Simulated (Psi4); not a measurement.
# CSeO (carbonyl selenide): B2PLYP/pcseg-2 (density fitting with def2-universal-jkfit, density fitting for correlation, sweep point 3), part 2 of 2

Psi4 1.11.

## (3) The doublet cation, same level

The input, cose.in:

```
memory 1600 mb

molecule {
  1 2
  O     -1.54949983     1.88012632    -0.65482790
  C     -0.21565555     0.26168927    -0.09114149
  Se     1.76517428    -2.14179669     0.74596939
  units au
  symmetry c1
}

set {
  basis pcseg-2
  reference uks
  puream true
  scf_type df
  dft_radial_points 99
  dft_spherical_points 590
  num_frozen_docc 11
  maxiter 100
  df_basis_scf def2-universal-jkfit
}

e_tot, wfn = energy('b2plyp', return_wfn=True)
```

On the command line:

```bash
$ psi4 -n 1 cose.in cose.out
```

cose.out:

```text
Psi4 1.11 release

   => Loading Basis Set <=

    Name: PCSEG-2
    Role: ORBITAL
    Keyword: BASIS

         ---------------------------------------------------------
                                   SCF
                              UKS Reference
                        1 Threads,   1525 MiB Core
         ---------------------------------------------------------

  ==> Geometry <==

    Molecular point group: c1
    Full point group: C_inf_v

    Geometry (in Bohr), charge = 1, multiplicity = 2:

       Center              X                  Y                   Z               Mass
    ------------   -----------------  -----------------  -----------------  -----------------
         O            0.000009750669     0.000001595728     4.238212399438    15.994914619570
         C            0.000009750669     0.000001595728     2.066526092228    12.000000000000
         SE          -0.000003415678    -0.000000558987    -1.158560914438    79.916521800000

  Running in c1 symmetry.

  Rotational constants: A = ************  B =      0.13503  C =      0.13503 [cm^-1]
  Rotational constants: A = ************  B =   4048.11015  C =   4048.11015 [MHz]
  Nuclear repulsion =  135.757233535080303

  Charge       = 1
  Multiplicity = 2
  Electrons    = 47
  Nalpha       = 24
  Nbeta        = 23

  ==> Algorithm <==

  SCF Algorithm Type is DF.
  DIIS enabled.
  MOM disabled.
  Fractional occupation disabled.
  Guess Type is SAD.
  Energy threshold   = 1.00e-06
  Density threshold  = 1.00e-06
  Integral threshold = 1.00e-12

  ==> Primary Basis <==

  Basis Set: PCSEG-2
    Blend: PCSEG-2
    Number of shells: 35
    Number of basis functions: 103
    Number of Cartesian functions: 119
    Spherical Harmonics?: true
    Max angular momentum: 3

  ==> DFT Potential <==

   => LibXC <=

    Version 7.1.2

   => Composite Functional: B2PLYP <=

    B2PLYP Double Hybrid Exchange-Correlation Functional

    Deriv               =              1
    GGA                 =           TRUE
    Meta                =          FALSE

    Exchange Hybrid     =           TRUE
    MP2 Hybrid          =           TRUE

   => Exchange Functionals <=

    0.4700     XC_GGA_X_B88

   => Exact (HF) Exchange <=

    0.5300               HF

   => Correlation Functionals <=

    0.7300     XC_GGA_C_LYP

   => MP2 Correlation <=

    0.2700       MP2

   => LibXC Density Thresholds  <==

    XC_GGA_C_LYP:  1.00E-14
    XC_GGA_X_B88:  1.00E-15

   => Molecular Quadrature <=

    Radial Scheme          =       TREUTLER
    Pruning Scheme         =           NONE
    Nuclear Scheme         =       TREUTLER

    Blocking Scheme        =         OCTREE
    BS radius alpha        =              1
    Pruning alpha          =              1
    Radial Points          =             99
    Spherical Points       =            590
    Total Points           =         166354
    Total Blocks           =           1320
    Max Points             =            256
    Max Functions          =            102
    Weights Tolerance      =       1.00E-15

   => Loading Basis Set <=

    Name: DEF2-UNIVERSAL-JKFIT
    Role: JKFIT
    Keyword: DF_BASIS_SCF

  ==> Integral Setup <==

  DFHelper Memory: AOs need 0.036 GiB; user supplied 0.713 GiB.
  SCF_SUBTYPE=INCORE selected. In-core MEM_DF algorithm will be used.
  Using in-core AOs.

  ==> MemDFJK: Density-Fitted J/K Matrices <==

    J tasked:                   Yes
    K tasked:                   Yes
    wK tasked:                   No
    Memory [MiB]:               729
    Algorithm:                 Core
    Schwarz Cutoff:           1E-12
    Mask sparsity (%):       1.7721
    Fitting Condition:        1E-10

   => Auxiliary Basis Set <=

  Basis Set: DEF2-UNIVERSAL-JKFIT
    Blend: DEF2-UNIVERSAL-JKFIT
    Number of shells: 110
    Number of basis functions: 418
    Number of Cartesian functions: 553
    Spherical Harmonics?: true
    Max angular momentum: 5

  Cached 100.0% of DFT collocation blocks in 0.405 [GiB].

  Minimum eigenvalue in the overlap matrix is 1.6257848815E-03.
  Reciprocal condition number of the overlap matrix is 3.1066881992E-04.
    Using symmetric orthogonalization.

  ==> Pre-Iterations <==

  SCF Guess: Superposition of Atomic Densities via on-the-fly atomic UHF (no occupation information).

   -------------------------
    Irrep   Nso     Nmo
   -------------------------
     A        103     103
   -------------------------
    Total     103     103
   -------------------------

  ==> Iterations <==

                           Total Energy        Delta E     RMS |[F,P]|

   @DF-UKS iter SAD: -2511.33260465554349   -2.51133e+03   0.00000e+00
   @DF-UKS iter   1: -2513.52497089227791   -2.19237e+00   1.43670e-02 DIIS/ADIIS
   @DF-UKS iter   2: -2513.61699582908841   -9.20249e-02   1.14445e-02 DIIS/ADIIS
   @DF-UKS iter   3: -2513.89996214650500   -2.82966e-01   2.92995e-03 DIIS/ADIIS
   @DF-UKS iter   4: -2513.93309338156814   -3.31312e-02   7.02127e-04 DIIS/ADIIS
   @DF-UKS iter   5: -2513.93481077122397   -1.71739e-03   2.50984e-04 DIIS/ADIIS
   @DF-UKS iter   6: -2513.93525696804318   -4.46197e-04   5.29128e-05 DIIS
   @DF-UKS iter   7: -2513.93532921700944   -7.22490e-05   2.72629e-05 DIIS
   @DF-UKS iter   8: -2513.93535698346386   -2.77665e-05   1.67108e-05 DIIS
   @DF-UKS iter   9: -2513.93537327265767   -1.62892e-05   6.03718e-06 DIIS
   @DF-UKS iter  10: -2513.93537511365230   -1.84099e-06   1.62009e-06 DIIS
   @DF-UKS iter  11: -2513.93537521283588   -9.91836e-08   6.68735e-07 DIIS
  Energy and wave function converged.

  ==> Post-Iterations <==

   Electrons on quadrature grid:
      Nalpha   =   24.0000000133 ; deviation = 1.328e-08
      Nbeta    =   23.0000000150 ; deviation = 1.498e-08
      Ntotal   =   47.0000000283 ; deviation = 2.826e-08

   @Spin Contamination Metric:   2.065785252E-02
   @S^2 Expected:                7.500000000E-01
   @S^2 Observed:                7.706578525E-01
   @S   Expected:                5.000000000E-01
   @S   Observed:                5.000000000E-01

    Orbital Energies [Eh]
    ---------------------

    Alpha Occupied:

       1A   -457.039257     2A    -59.412082     3A    -53.276722
       4A    -53.273450     5A    -53.270878     6A    -20.116601
       7A    -11.066594     8A     -8.606301     9A     -6.468187
      10A     -6.461718    11A     -6.451101    12A     -2.670649
      13A     -2.669163    14A     -2.659043    15A     -2.656660
      16A     -2.654707    17A     -1.580690    18A     -1.201935
      19A     -0.922304    20A     -0.836455    21A     -0.823129
      22A     -0.820796    23A     -0.657871    24A     -0.617029

    Alpha Virtual:

      25A     -0.259493    26A     -0.246663    27A     -0.192102
      28A     -0.101471    29A     -0.038953    30A     -0.013488
      31A     -0.004292    32A      0.041999    33A      0.051745
      34A      0.065250    35A      0.071600    36A      0.072510
      37A      0.200554    38A      0.202835    39A      0.219577
      40A      0.330382    41A      0.335072    42A      0.338667
      43A      0.516821    44A      0.604330    45A      0.662277
      46A      0.662486    47A      0.673561    48A      0.867455
      49A      0.886469    50A      1.044096    51A      1.048761
      52A      1.050199    53A      1.092276    54A      1.092449
      55A      1.112024    56A      1.112226    57A      1.135083
      58A      1.179726    59A      1.208469    60A      1.221171
      61A      1.221564    62A      1.314291    63A      1.337292
      64A      1.383072    65A      1.453246    66A      1.453496
      67A      1.576729    68A      1.581473    69A      1.596990
      70A      1.950728    71A      1.991085    72A      2.005299
      73A      2.026286    74A      2.519422    75A      2.533778
      76A      2.902296    77A      3.062644    78A      3.069296
      79A      3.069296    80A      3.143805    81A      3.143881
      82A      3.665975    83A      3.673401    84A      3.785882
      85A      3.785911    86A      3.887721    87A      3.887722
      88A      4.008350    89A      4.012414    90A      4.015577
      91A      4.110388    92A      4.530723    93A      4.530816
      94A      4.766550    95A      5.477798    96A      5.485399
      97A      5.926248    98A      5.926270    99A      6.303632
     100A      6.317219   101A      6.420315   102A      7.198452
     103A      7.443273

    Beta Occupied:

       1A   -457.036501     2A    -59.410624     3A    -53.272553
       4A    -53.269962     5A    -53.269869     6A    -20.108063
       7A    -11.070243     8A     -8.601536     9A     -6.460275
      10A     -6.453022    11A     -6.449331    12A     -2.665455
      13A     -2.663203    14A     -2.656007    15A     -2.653185
      16A     -2.651714    17A     -1.565000    18A     -1.163771
      19A     -0.909044    20A     -0.819366    21A     -0.802237
      22A     -0.793052    23A     -0.602270

    Beta Virtual:

      24A     -0.420945    25A     -0.247185    26A     -0.221136
      27A     -0.181521    28A     -0.095770    29A     -0.035912
      30A     -0.005300    31A     -0.003915    32A      0.052684
      33A      0.055100    34A      0.067525    35A      0.107967
      36A      0.109117    37A      0.204462    38A      0.222682
      39A      0.229882    40A      0.340020    41A      0.341426
      42A      0.342785    43A      0.525289    44A      0.608154
      45A      0.661346    46A      0.661510    47A      0.683498
      48A      0.888470    49A      0.889187    50A      1.037369
      51A      1.045143    52A      1.057141    53A      1.128415
      54A      1.128547    55A      1.135445    56A      1.135940
      57A      1.137758    58A      1.214383    59A      1.216374
      60A      1.249020    61A      1.249469    62A      1.338991
      63A      1.339826    64A      1.390135    65A      1.465826
      66A      1.466026    67A      1.586090    68A      1.596138
      69A      1.599176    70A      1.958288    71A      2.008870
      72A      2.013277    73A      2.028895    74A      2.537002
      75A      2.539055    76A      2.907600    77A      3.062270
      78A      3.062272    79A      3.063275    80A      3.144034
      81A      3.144130    82A      3.668082    83A      3.672437
      84A      3.776691    85A      3.776711    86A      3.898885
      87A      3.898893    88A      4.007420    89A      4.012200
      90A      4.012642    91A      4.112941    92A      4.535778
      93A      4.535878    94A      4.772602    95A      5.480558
      96A      5.484775    97A      5.949600    98A      5.949966
      99A      6.321250   100A      6.324067   101A      6.428790
     102A      7.205140   103A      7.445527

    Final Occupation by Irrep:
              A
    DOCC [    23 ]
    SOCC [     1 ]
    NA   [    24 ]
    NB   [    23 ]

  @DF-UKS Final Energy: -2513.93537521283588

   => Energetics <=

    Nuclear Repulsion Energy =            135.7572335350803030
    One-Electron Energy =               -3753.9274653833545017
    Two-Electron Energy =                1152.2211507735410123
    DFT Exchange-Correlation Energy =     -47.9862941381023234
    Empirical Dispersion Energy =           0.0000000000000000
    VV10 Nonlocal Energy =                  0.0000000000000000
    Total Energy =                      -2513.9353752128358792

  UHF NO Occupations:
  HONO-2 :   22  A 1.9983072
  HONO-1 :   23  A 1.9921782
  HONO-0 :   24  A 1.0000000
  LUNO+0 :   25  A 0.0078218
  LUNO+1 :   26  A 0.0016928
  LUNO+2 :   27  A 0.0005118
  LUNO+3 :   28  A 0.0001727

Computation Completed

Properties will be evaluated at   0.000000,   0.000000,   0.000000 [a0]

Properties computed using the SCF density matrix

 Multipole Moments:

 ------------------------------------------------------------------------------------
     Multipole            Electronic (a.u.)      Nuclear  (a.u.)        Total (a.u.)
 ------------------------------------------------------------------------------------

 L = 1.  Multiply by 2.5417464519 to convert [e a0] to [Debye]
 Dipole X            :         -0.0000192            0.0000204            0.0000012
 Dipole Y            :         -0.0000030            0.0000033            0.0000003
 Dipole Z            :         -6.9502244            6.9137847           -0.0364397
 Magnitude           :                                                    0.0364397

 ------------------------------------------------------------------------------------

	total time  =         11 seconds =       0.18 minutes

   => Loading Basis Set <=

    Name: (PCSEG-2 AUX)
    Role: RIFIT
    Keyword: DF_BASIS_MP2

	 --------------------------------------------------------
	                          DF-MP2
	      2nd-Order Density-Fitted Moller-Plesset Theory
	              UMP2 Wavefunction,   1 Threads

	 --------------------------------------------------------

	 --------------------------------------------------------
	                 NBF =   103, NAUX =   311
	 --------------------------------------------------------
	   CLASS    FOCC     OCC    AOCC    AVIR     VIR    FVIR
	   ALPHA      11      24      13      79      79       0
	    BETA      11      23      12      80      80       0
	 --------------------------------------------------------

	-----------------------------------------------------------
	 ==================> DF-MP2 Energies <====================
	-----------------------------------------------------------
	 Reference Energy          =   -2513.9353752128358792 [Eh]
	 Singles Energy            =      -0.0000000000000000 [Eh]
	 Same-Spin Energy          =      -0.1904025116178921 [Eh]
	 Opposite-Spin Energy      =      -0.4862889317288028 [Eh]
	 Correlation Energy        =      -0.6766914433466948 [Eh]
	 Total Energy              =   -2514.6120666561823782 [Eh]
	-----------------------------------------------------------
	 ================> DF-SCS-MP2 Energies <==================
	-----------------------------------------------------------
	 SCS Same-Spin Scale       =       0.3333333333333333 [-]
	 SCS Opposite-Spin Scale   =       1.2000000000000000 [-]
	 SCS Same-Spin Energy      =      -0.0634675038726307 [Eh]
	 SCS Opposite-Spin Energy  =      -0.5835467180745633 [Eh]
	 SCS Correlation Energy    =      -0.6470142219471939 [Eh]
	 SCS Total Energy          =   -2514.5823894347831811 [Eh]
	-----------------------------------------------------------

    B2PLYP Energy Summary
    ---------------------
    DFT Reference Energy                  = -2513.9353752128358792
    Scaled MP2 Correlation                =    -0.1827066897036076
    @Final double-hybrid DFT total energy = -2514.1180819025394158

	total time  =          0 seconds =       0.00 minutes

    Psi4 run time: 0:00:10.90
```

Run time: 13 s. Hardware: 1 thread of Intel Xeon at 2.70GHz, shared host; peak memory 0.68 GiB.

## (4) What came out

The summary covers parts 1 to 2.

Level: B2PLYP/pcseg-2 (density fitting with def2-universal-jkfit, density fitting for correlation, sweep point 3), 11 core orbitals frozen.

```
                                                                quantity           value
                                              singlet CSeO: total energy  -2514.50530 Eh
                         singlet CSeO: HOMO energy (SCF part's orbitals)        -8.97 eV
                         singlet CSeO: LUMO energy (SCF part's orbitals)         0.33 eV
                       singlet CSeO: HOMO–LUMO gap (SCF part's orbitals)         9.30 eV
                                            doublet cation: total energy  -2514.11808 Eh
doublet cation: HOMO energy (SCF part's orbitals) (highest over α and β)       -16.39 eV
 doublet cation: LUMO energy (SCF part's orbitals) (lowest over α and β)       -11.45 eV
                                                    doublet cation: ⟨S²⟩           0.771
                      vertical ionisation energy (to the doublet cation)       10.537 eV
```

What this shows: Removing an electron at fixed nuclei costs 10.54 eV (243 kcal/mol). The negative HOMO energy of the first species, 8.97 eV, lies 1.57 eV below that difference.
